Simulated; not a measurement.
# LaTaO4 (Cmc2_1): other levels of theory at one geometry, part 2 of 2

Aim: keep the cell of LaTaO4 (Cmc2_1) fixed and change the level of theory, to see how the gap and the pressure move.

DFT at several levels, plane waves, PAW. Earlier steps stand in the parts before.

## 3. r²SCAN

Input file input.yaml:

```yaml
crystal:
  lattice:
    - [1.9846912203, -7.4909237886, 0.0]
    - [1.9846912203, 7.4909237886, 0.0]
    - [0.0, 0.0, 5.6688932121]
  atoms:
    - { symbol: La, position: [0.8245263226, 0.1754736774, 0.8297735888] }
    - { symbol: La, position: [0.1754736774, 0.8245263226, 0.3297735888] }
    - { symbol: Ta, position: [0.5845755208, 0.4154244792, 0.7811135752] }
    - { symbol: Ta, position: [0.4154244792, 0.5845755208, 0.2811135752] }
    - { symbol: O, position: [0.6983404506, 0.3016595494, 0.5716547241] }
    - { symbol: O, position: [0.3016595494, 0.6983404506, 0.0716547241] }
    - { symbol: O, position: [0.66346101, 0.33653899, 0.0479373374] }
    - { symbol: O, position: [0.33653899, 0.66346101, 0.5479373374] }
    - { symbol: O, position: [0.0884980435, 0.9115019565, 0.7455413391] }
    - { symbol: O, position: [0.9115019565, 0.0884980435, 0.2455413391] }
    - { symbol: O, position: [0.528336053, 0.471663947, 0.4419794353] }
    - { symbol: O, position: [0.471663947, 0.528336053, 0.9419794353] }
basis:
  ecutwfc: 500
  ecutrho_ratio: 4
kpoints:
  mp_grid: { grid: [6, 6, 4] }
hamiltonian:
  xc: r2scan
scf:
  occupations: { method: gaussian, width: 0.05 }
output:
  forces: true
  stress: true
  eigenvalues: true
  populations: true
  hubbard: { sites: [{ species: La, l: f }] }
  write_density: true
  write_potential: true
  elf: true
  volumetric_format: npy
```

On the command line:

```
dft run input.yaml --threads 4 --pin off --max-ram 8192MiB --backend cpu --events-out ev --progress --plain --runs-dir out
```

What it wrote:

```text
Warning: RAYON_NUM_THREADS=4 ignored (pool sized by the plan → 4); use --threads N
La: projections on atomic orbitals take those of the free atom [Kr 4d10] 4f0 5s2 5p6 5d1 6s2, of charge +0.00 (hamiltonian.pseudopotentials.projection_atoms); the dataset's partial waves leave at most 1.9e-5 of an orbital's norm unspanned inside its sphere
Engine: dft, aarch64-unknown-linux-gnu
Pseudopotentials: kind: paw
Pseudopotential: La, paw, valence charge 11, recommended cutoff 500 eV (meta_gga), La.paw
Pseudopotential: Ta, paw, valence charge 13, recommended cutoff 500 eV (meta_gga), Ta.paw
Pseudopotential: O, paw, valence charge 6, recommended cutoff 500 eV (meta_gga), O.paw
Functional definition: r2SCAN
  parameter k0 = 0.174
  parameter k1 = 0.065
  parameter a1 = 4.9479
  exchange = r2scan_x(k0 = k0, k1 = k1, a1 = a1)
  correlation = r2scan_c
Crystal: 12 atoms, lattice volume = 168.561 Å³
Basis set: ecut = 500 eV, 4293 PW (Γ), exchange–correlation on 240×240×180 points (64 copies of the dense FFT grid, shifted against one another)
Bands: 60, of which v1, the nominal top of the filled ones, is band 48 counted from 1 (47 counted from 0)
Symmetry: 4 space group operations
Space group: Cmc21 (ITA 36), of the structure as read, at distance tolerance 5.5e-5 Å
k-points: 39 of 144 (time reversal used)
Non-local potential: La, projectors of the file, l = 0: 3, l = 1: 2, l = 2: 2, l = 3: 3
Non-local potential: Ta, projectors of the file, l = 0: 3, l = 1: 2, l = 2: 2, l = 3: 1
Non-local potential: O, projectors of the file, l = 0: 2, l = 1: 2, l = 2: 1
PAW form: soft (Blöchl's): semilocal exchange-correlation on the pseudo side does not see the compensation charge
PAW frozen core: La, regenerated for the run's functional (the file was generated under x = pbe(κ = 0.804, μ = 0.2195149727645171), c = pbe(β = 0.06672455060314922))
PAW frozen core: Ta, regenerated for the run's functional (the file was generated under x = pbe(κ = 0.804, μ = 0.2195149727645171), c = pbe(β = 0.06672455060314922))
PAW frozen core: O, regenerated for the run's functional (the file was generated under x = pbe(κ = 0.804, μ = 0.2195149727645171), c = pbe(β = 0.06672455060314922))
PAW one-centre angular grid: La, 974 points (default); XC on 160 Gauss nodes
PAW one-centre angular grid: Ta, 590 points (default); XC on 160 Gauss nodes
PAW one-centre angular grid: O, 302 points (default); XC on 160 Gauss nodes
Initial density: superposition of atomic densities (neutral atoms: chi_scale 0, normalization atom), corrected by the library's trained network
Initial wavefunctions: pseudopotential atomic-orbital guess
Functional: x = r2scan, c = r2scan; τ floored in thin density (d = 2e-4 eV/Å³)
SCF iter   1: F=—  HF=-36987.800718 eV  |F-HF|=—  |Δ(HF+E_count)|=         —  Δρ=1.14e-2  dr2=2.69e-1  dr2_τ=6.44e-1  ethr=1.77e-3  ⟨swp⟩=6.1  Hψ=9648  notcnv=0
preconditioner: auto → Resta (q_TF=auto, 2.484 Å⁻¹)  ε∞=4.7  [insulator: Δε(μ)=4.113 eV  Ē_g=12.889 eV  σ=0.050 eV  W_gap=1.00  n_scr=44 (ndim 8)  ℏωp=24.9 eV  f_vac=0.048  D(μ)=0.00/eV (n_scr^D=0)  ε∞_Penn≈4.7]
SCF iter   2: F=—  HF=-36988.004317 eV  |F-HF|=—  |Δ(HF+E_count)|=   2.04e-1  Δρ=5.57e-3  dr2=3.02e-2  dr2_τ=1.01e-2  ethr=2.80e-4  ⟨swp⟩=3.3  Hψ=4592  notcnv=0  defer=263
SCF iter   3: F=—  HF=-36988.001035 eV  |F-HF|=—  |Δ(HF+E_count)|=   3.28e-3  Δρ=2.15e-3  dr2=6.40e-3  dr2_τ=5.36e-4  ethr=3.15e-5  ⟨swp⟩=3.5  Hψ=4011  notcnv=0  defer=263
SCF iter   4: F=—  HF=-36988.000498 eV  |F-HF|=—  |Δ(HF+E_count)|=   5.37e-4  Δρ=5.65e-4  dr2=3.30e-4  dr2_τ=6.07e-5  ethr=6.67e-6  ⟨swp⟩=3.3  Hψ=3965  notcnv=0  defer=263
SCF iter   5: F=—  HF=-36988.000557 eV  |F-HF|=—  |Δ(HF+E_count)|=   5.90e-5  Δρ=2.87e-4  dr2=1.25e-4  dr2_τ=1.90e-5  ethr=3.44e-7  ⟨swp⟩=2.2  Hψ=3886  notcnv=0  defer=253
SCF iter   6: F=—  HF=-36988.000541 eV  |F-HF|=—  |Δ(HF+E_count)|=   1.57e-5  Δρ=7.05e-5  dr2=8.20e-6  dr2_τ=6.56e-7  ethr=1.30e-7  ⟨swp⟩=2.0  Hψ=3526  notcnv=0  defer=253
SCF iter   7: F=—  HF=-36988.000437 eV  |F-HF|=—  |Δ(HF+E_count)|=   1.04e-4  Δρ=4.50e-5  dr2=3.57e-6  dr2_τ=2.32e-7  ethr=8.55e-9  ⟨swp⟩=2.0  Hψ=3862  notcnv=0  defer=253
SCF iter   8: F=—  HF=-36988.000437 eV  |F-HF|=—  |Δ(HF+E_count)|=   5.17e-7  Δρ=1.58e-5  dr2=4.38e-7  dr2_τ=1.29e-8  ethr=3.72e-9  ⟨swp⟩=2.0  Hψ=3062  notcnv=0  defer=253
SCF iter   9: F=-36988.000436 eV  HF=-36988.000436 eV  |F-HF|=2.82e-8  |Δ(HF+E_count)|=   5.65e-8  Δρ=5.21e-6  dr2=3.87e-8  dr2_τ=4.66e-9  ethr=1.04e-10  ⟨swp⟩=19.4  Hψ=20355  notcnv=0
SCF 1 converged in 9 iterations: F = -36988.000436 eV  dr2 = 3.87e-8
SCF converged after 9 iterations
Free energy (F): -36988.000436 eV
Harris-Foulkes:  -36988.000436 eV  (|F-HF|=2.82e-8)
Internal energy: -36988.000436 eV  (E = F + TS)
E sigma→0 (E₀):  -36988.000436 eV
Fermi energy:    10.715407 eV
--- Per-component energies (eV) ---
  E_band       = -523.496875
  E_kinetic    = 2519.832763
  E_local      = -5345.005662  (includes V_loc(G=0)·N_el)
  E_nonlocal   = 596.199761
  E_hartree    = 1943.785630
  E_xc         = -1261.794923
  E_vxc        = -1611.663684  (∫ρ·V_xc dr)
  E_paw        = -29001.981799  (= ΣΔE_a)
  E_vpaw       = -663.470067  (= ΣTr[D̂ρ^β])
  E_aug_tail   = 0.008279  (compensation charges beyond the density's cutoff)
  E_vtau       = 93.025812  (kinetic-family band-sum trace: ∫τ·v_τ [+ j·A + Jᵃ·Aᵃ] dr)
  E_ewald      = -6437.413422
  E_core_change = -1.631063  (= ΣΔE_core)
  E_smearing   = -0.000000  (= −TS)
  E_closure    = -0.000000  (closes the sum)
  Σ components = -36988.000436   (vs F -36988.000436, Δ=0.00e0)
--- Forces (eV/Å), atoms counted from 1 ---
  atom   1  La     0.00000000    -0.06011211    -0.03068761
  atom   2  La     0.00000000     0.06011211    -0.03068761
  atom   3  Ta     0.00000000    -0.06654739     0.11343602
  atom   4  Ta    -0.00000000     0.06654739     0.11343602
  atom   5  O      0.00000000     0.22909276     0.15846686
  atom   6  O      0.00000000    -0.22909276     0.15846686
  atom   7  O      0.00000000     0.21554992    -0.31744682
  atom   8  O      0.00000000    -0.21554992    -0.31744682
  atom   9  O      0.00000000    -0.00403011     0.05035477
  atom  10  O      0.00000000     0.00403011     0.05035477
  atom  11  O      0.00000000     0.15368355     0.02586377
  atom  12  O      0.00000000    -0.15368355     0.02586377
  max |Σ_I F_I| component: 2.60e-5 eV/Å
--- Stress (GPa, compression-positive) ---
       -3.303697       0.000000       0.000000
        0.000000      -4.054205       0.000000
        0.000000       0.000000      -3.667133
  P = ⅓ Tr σ = -3.6750 GPa (-36.750 kbar)
--- Band table (eV; the first three rows and the last of 39) ---
  k-point 0: bands = ["-60.1880", "-60.1866", "-26.0998", "-26.0968", "-26.0401", "-26.0307", "-26.0291", "-26.0244", "-22.0728", "-21.9811", "-9.4782", "-9.4743", "-9.1332", "-8.9319", "-8.5618", "-8.3642", "-8.2749", "-8.2194", "-5.2565", "-5.0653", "-5.0618", "-5.0247", "-4.8037", "-4.0052", "4.3960", "4.5951", "4.6074", "5.3046", "5.6791", "5.8299", "5.9484", "6.0595", "6.4420", "6.5438", "6.5724", "6.7891", "6.8503", "7.2079", "7.2899", "7.4581", "7.7205", "7.7637", "7.7920", "7.9971", "8.0573", "8.1417", "8.3410", "8.5921", "12.6748", "12.7679", "13.5061", "13.7171", "13.7686", "14.0222", "14.1101", "14.2866", "14.3719", "14.3949", "14.4148", "14.4209"]
  k-point 1: bands = ["-60.1878", "-60.1868", "-26.1011", "-26.0980", "-26.0374", "-26.0318", "-26.0284", "-26.0251", "-22.0584", "-21.9936", "-9.5375", "-9.5370", "-9.0120", "-8.9126", "-8.6432", "-8.3714", "-8.2223", "-8.1690", "-5.2294", "-5.1804", "-5.1203", "-5.0943", "-4.5532", "-4.0803", "4.3787", "4.4077", "4.9131", "5.6656", "5.6867", "5.7073", "5.9250", "6.2312", "6.3892", "6.4633", "6.5190", "6.8340", "7.0256", "7.0628", "7.1485", "7.4616", "7.5075", "7.5177", "7.8069", "7.9560", "8.0559", "8.1001", "8.4126", "8.5494", "12.7479", "12.8009", "13.6873", "13.7032", "13.7677", "13.9172", "14.2039", "14.2876", "14.3809", "14.3872", "14.4055", "14.4070"]
  k-point 2: bands = ["-60.1873", "-60.1873", "-26.1008", "-26.1008", "-26.0339", "-26.0339", "-26.0267", "-26.0267", "-22.0250", "-22.0250", "-9.5891", "-9.5891", "-8.8782", "-8.8782", "-8.6020", "-8.6020", "-8.1167", "-8.1167", "-5.2134", "-5.2134", "-5.1628", "-5.1628", "-4.2731", "-4.2731", "4.3210", "4.3210", "5.6455", "5.6455", "5.7755", "5.7755", "5.9917", "5.9917", "6.3455", "6.3455", "6.5333", "6.5333", "6.9524", "6.9524", "7.2827", "7.2827", "7.5164", "7.5164", "7.9387", "7.9387", "7.9899", "7.9899", "8.4555", "8.4555", "12.8214", "12.8214", "13.7028", "13.7028", "13.8532", "13.8532", "14.2652", "14.2652", "14.3470", "14.3470", "14.4436", "14.4436"]
  k-point 38: bands = ["-60.1873", "-60.1873", "-26.1019", "-26.1019", "-26.0328", "-26.0328", "-26.0267", "-26.0267", "-22.0246", "-22.0246", "-9.6573", "-9.6573", "-8.9152", "-8.9152", "-8.3550", "-8.3550", "-8.2307", "-8.2307", "-5.2346", "-5.2346", "-5.1626", "-5.1626", "-4.2914", "-4.2914", "4.4160", "4.4160", "5.4770", "5.4770", "5.7554", "5.7554", "6.0873", "6.0873", "6.3537", "6.3537", "6.6200", "6.6200", "6.8208", "6.8208", "7.4354", "7.4354", "7.5180", "7.5180", "7.8572", "7.8572", "8.1201", "8.1201", "8.2688", "8.2688", "12.6780", "12.6780", "13.8309", "13.8309", "13.9119", "13.9119", "14.2809", "14.2809", "14.3333", "14.3333", "14.3861", "14.3861"]
--- Löwdin populations: 12 sites ---
  site symbol       q [e]
     0     La      9.8728
     1     La      9.8728
     2     Ta     11.2008
     3     Ta     11.2008
     4      O      6.6334
     5      O      6.6334
     6      O      6.6540
     7      O      6.6540
     8      O      6.7248
     9      O      6.7248
    10      O      6.7343
    11      O      6.7343
  spilling = 0.003749 (of n_electrons = 96.000000)
--- Occupation matrices: 2 shells (Löwdin-built; ε = 2.00e-2, provisional) ---
  La0 f_4F: site group Cs (m)
  La0 f_4F -      Tr n = 0.1325  λ = 0.009 0.011 0.012 0.015 0.017 0.023 0.045  [6× xz2 0.17 A'(0.50) | z(x2-y2) 0.86 A'(1.00)]
  La1 f_4F: site group Cs (m)
  La1 f_4F -      Tr n = 0.1325  λ = 0.009 0.011 0.012 0.015 0.017 0.023 0.045  [6× xz2 0.17 A'(0.50) | z(x2-y2) 0.86 A'(1.00)]
  Tr n, λ and their labels are of the run-group-symmetrised matrices; stabiliser: 8 of 8 elements of G0×{1,Θ} (closed), max defect 2.2e-17 at τ = 4.2e-3
```

Wall time 31 s (4 threads of Arm Neoverse V2, shared host); peak memory 1.3 GiB.

In short: volume 14.047 Å³/atom, pressure -3.68 GPa, mesh gap 3.92 eV.

Axes a, b and c in the maps are those of this run's conventional cell (a, b, c = 3.969, 14.982, 5.669 Å).

Density in a lattice plane of the grid's cell (edges 14.98 and 5.67 Å, at 0.000 of the third edge), which holds La and Ta and O.

Values in e/Å³, 6 rows by 12 columns:
```
0.05 0.16 1.37 0.47 0.30 4.27 1.25 0.27 0.09 0.04 0.10 3.01
0.05 0.04 0.98 0.54 1.39 2.91 0.16 0.08 1.46 0.05 0.12 3.63
0.02 0.06 0.03 0.52 1.81 0.59 2.64 0.27 5.86 0.17 0.85 0.10
0.05 3.02 0.10 0.04 0.09 0.27 1.25 4.26 0.30 0.47 1.37 0.16
0.05 3.62 0.12 0.05 1.45 0.08 0.16 2.90 1.38 0.54 0.97 0.04
0.02 0.09 0.84 0.17 5.88 0.28 2.63 0.59 1.80 0.52 0.03 0.05
```
Columns run along the first of these edges and rows up along the second, over one cell in 12 and 6 even steps from the bottom left corner. Atoms in the plane (fractional): La at (0.18, 0.83), La at (0.82, 0.33), Ta at (0.42, 0.78), Ta at (0.58, 0.28), O at (0.30, 0.57), O at (0.70, 0.07), O at (0.34, 0.05), O at (0.66, 0.55), O at (0.91, 0.75), O at (0.09, 0.25), O at (0.47, 0.44), O at (0.53, 0.94).

ELF in the same plane.

Ten even steps from ' ' (0.01) to '@' (0.86):
```
    --@@::%%++::++==%%==@@%%##  ::++::  ..%%@@**
--  --@@**@@::++::%%..%%::++  ..--..    ++@@--@@
..    --##::####@@::==::==  ::@@%%@@..    ##@@##
    ..      %%@@@@::##%%@@==..@@**@@  %%@@==    
  **@@%%..  ::++::  ##%%@@==%%==++::++%%::@@--  
--@@--@@++    ..--..  ++..%%..%%::++::@@**@@--  
..##@@##    ..@@%%@@::  ==::==::@@####::##--    
      ==@@%%  @@**@@..==@@%%##::@@@@%%      ..  
```
Columns run along the first of these edges and rows up along the second, over one cell in 24 and 8 even steps from the bottom left corner. Atoms in the plane (fractional): La at (0.18, 0.83), La at (0.82, 0.33), Ta at (0.42, 0.78), Ta at (0.58, 0.28), O at (0.30, 0.57), O at (0.70, 0.07), O at (0.34, 0.05), O at (0.66, 0.55), O at (0.91, 0.75), O at (0.09, 0.25), O at (0.47, 0.44), O at (0.53, 0.94).

Both are smooth fields of the valence electrons: close to the nuclei they are not physical.

Maxima of ELF outside the ion cores: 0.84 beside O, off the lines to its neighbours, 0.6 Å from O; 0.84 in the shell around O, 0.6 Å from O.

## 4. PBEsol

Changes to input.yaml since step 3:

```diff
@@ -19,3 +19,3 @@
 basis:
-  ecutwfc: 500
+  ecutwfc: 420
   ecutrho_ratio: 4
@@ -24,3 +24,3 @@
 hamiltonian:
-  xc: r2scan
+  xc: pbesol
 scf:
@@ -33,5 +33 @@
   hubbard: { sites: [{ species: La, l: f }] }
-  write_density: true
-  write_potential: true
-  elf: true
-  volumetric_format: npy
```

On the command line:

```
dft run input.yaml --threads 4 --pin off --max-ram 8192MiB --backend cpu --events-out ev --progress --plain --runs-dir out
```

What it wrote (excerpt; [...] marks lines left out):

```text
Warning: RAYON_NUM_THREADS=4 ignored (pool sized by the plan → 4); use --threads N
La: projections on atomic orbitals take those of the free atom [Kr 4d10] 4f0 5s2 5p6 5d1 6s2, of charge +0.00 (hamiltonian.pseudopotentials.projection_atoms); the dataset's partial waves leave at most 1.9e-5 of an orbital's norm unspanned inside its sphere
[...]
Pseudopotentials: kind: paw
Pseudopotential: La, paw, valence charge 11, recommended cutoff 420 eV (normal), La.paw
Pseudopotential: Ta, paw, valence charge 13, recommended cutoff 420 eV (normal), Ta.paw
Pseudopotential: O, paw, valence charge 6, recommended cutoff 420 eV (normal), O.paw
Functional definition: PBEsol
[...]
Crystal: 12 atoms, lattice volume = 168.561 Å³
Basis set: ecut = 420 eV, 3281 PW (Γ), exchange–correlation on 108×108×80 points (8 copies of the dense FFT grid, shifted against one another)
[...]
        0.000000       0.000000      -5.757203
  P = ⅓ Tr σ = -5.6230 GPa (-56.230 kbar)
--- Band table (eV; the first three rows and the last of 39) ---
[...]
--- Löwdin populations: 12 sites ---
  site symbol       q [e]
     0     La      9.9894
     1     La      9.9894
     2     Ta     11.3371
     3     Ta     11.3371
     4      O      6.5674
     5      O      6.5674
     6      O      6.5917
     7      O      6.5917
     8      O      6.6628
     9      O      6.6628
    10      O      6.6740
    11      O      6.6740
  spilling = 0.003701 (of n_electrons = 96.000000)
--- Occupation matrices: 2 shells (Löwdin-built; ε = 2.00e-2, provisional) ---
  La0 f_4F: site group Cs (m)
  La0 f_4F -      Tr n = 0.1461  λ = 0.010 0.012 0.014 0.017 0.019 0.025 0.050  [6× xz2 0.17 A'(0.50) | z(x2-y2) 0.86 A'(1.00)]
  La1 f_4F: site group Cs (m)
  La1 f_4F -      Tr n = 0.1461  λ = 0.010 0.012 0.014 0.017 0.019 0.025 0.050  [6× xz2 0.17 A'(0.50) | z(x2-y2) 0.86 A'(1.00)]
  Tr n, λ and their labels are of the run-group-symmetrised matrices; stabiliser: 8 of 8 elements of G0×{1,Θ} (closed), max defect 2.5e-17 at τ = 4.2e-3
```

Run time: 14 s. Hardware: 4 threads of Arm Neoverse V2, shared host; peak memory 0.73 GiB.

This gives: volume 14.047 Å³/atom, pressure -5.62 GPa, mesh gap 3.41 eV.

## 5. LDA

Changes to input.yaml since step 4:

```diff
@@ -24,3 +24,3 @@
 hamiltonian:
-  xc: pbesol
+  xc: lda
 scf:
```

On the command line:

```
dft run input.yaml --threads 4 --pin off --max-ram 8192MiB --backend cpu --events-out ev --progress --plain --runs-dir out
```

What it wrote (excerpt; [...] marks lines left out):

```text
Warning: RAYON_NUM_THREADS=4 ignored (pool sized by the plan → 4); use --threads N
La: projections on atomic orbitals take those of the free atom [Kr 4d10] 4f0 5s2 5p6 5d1 6s2, of charge +0.00 (hamiltonian.pseudopotentials.projection_atoms); the dataset's partial waves leave at most 1.9e-5 of an orbital's norm unspanned inside its sphere
[...]
Pseudopotentials: kind: paw
Pseudopotential: La, paw, valence charge 11, recommended cutoff 420 eV (normal), La.paw
Pseudopotential: Ta, paw, valence charge 13, recommended cutoff 420 eV (normal), Ta.paw
Pseudopotential: O, paw, valence charge 6, recommended cutoff 420 eV (normal), O.paw
Functional definition: SPW92
[...]
Crystal: 12 atoms, lattice volume = 168.561 Å³
Basis set: ecut = 420 eV, 3281 PW (Γ)
Bands: 60, of which v1, the nominal top of the filled ones, is band 48 counted from 1 (47 counted from 0)
Symmetry: 4 space group operations
[...]
        0.000000       0.000000     -10.192876
  P = ⅓ Tr σ = -10.0353 GPa (-100.353 kbar)
--- Band table (eV; the first three rows and the last of 39) ---
[...]
--- Löwdin populations: 12 sites ---
  site symbol       q [e]
     0     La     10.0038
     1     La     10.0038
     2     Ta     11.3614
     3     Ta     11.3614
     4      O      6.5597
     5      O      6.5597
     6      O      6.5824
     7      O      6.5824
     8      O      6.6526
     9      O      6.6526
    10      O      6.6633
    11      O      6.6633
  spilling = 0.003681 (of n_electrons = 96.000000)
--- Occupation matrices: 2 shells (Löwdin-built; ε = 2.00e-2, provisional) ---
  La0 f_4F: site group Cs (m)
  La0 f_4F -      Tr n = 0.1475  λ = 0.010 0.012 0.014 0.017 0.019 0.026 0.050  [6× xz2 0.17 A'(0.50) | z(x2-y2) 0.86 A'(1.00)]
  La1 f_4F: site group Cs (m)
  La1 f_4F -      Tr n = 0.1475  λ = 0.010 0.012 0.014 0.017 0.019 0.026 0.050  [6× xz2 0.17 A'(0.50) | z(x2-y2) 0.86 A'(1.00)]
  Tr n, λ and their labels are of the run-group-symmetrised matrices; stabiliser: 8 of 8 elements of G0×{1,Θ} (closed), max defect 2.3e-17 at τ = 4.2e-3
```

Wall time 14 s (4 threads of Arm Neoverse V2, shared host); peak memory 0.7 GiB.

Read off: volume 14.047 Å³/atom, pressure -10.04 GPa, gap on the mesh 3.35 eV.

## 6. All levels side by side

This closing draws on all 2 parts.

| level | mesh | gap on the mesh (eV) | pressure (GPa) | time |
| --- | --- | --- | --- | --- |
| PBE | 6×6×4 | 3.48 | 0.0 | 83 s* |
| LDA | 6×6×4 | 3.35 | -10.0 | 14 s |
| PBEsol | 6×6×4 | 3.41 | -5.6 | 14 s |
| PBE+SOC | 6×6×4 | 3.40 | -0.1 | 2.7 min* |
| r²SCAN | 6×6×4 | 3.92 | -3.7 | 31 s |

Times are on 4 threads of Arm Neoverse V2, shared host. * Includes bands or densities of states.

The pressure runs from -10.0 GPa (LDA) to 0.0 GPa (PBE); a negative pressure means that level wants a smaller cell, a positive one a larger cell. The gap is widest with r²SCAN (3.92 eV) and narrowest with LDA (3.35 eV). Spin–orbit coupling alone moves the gap by -0.08 eV. Total energies of different levels have different zeros and can't be compared.
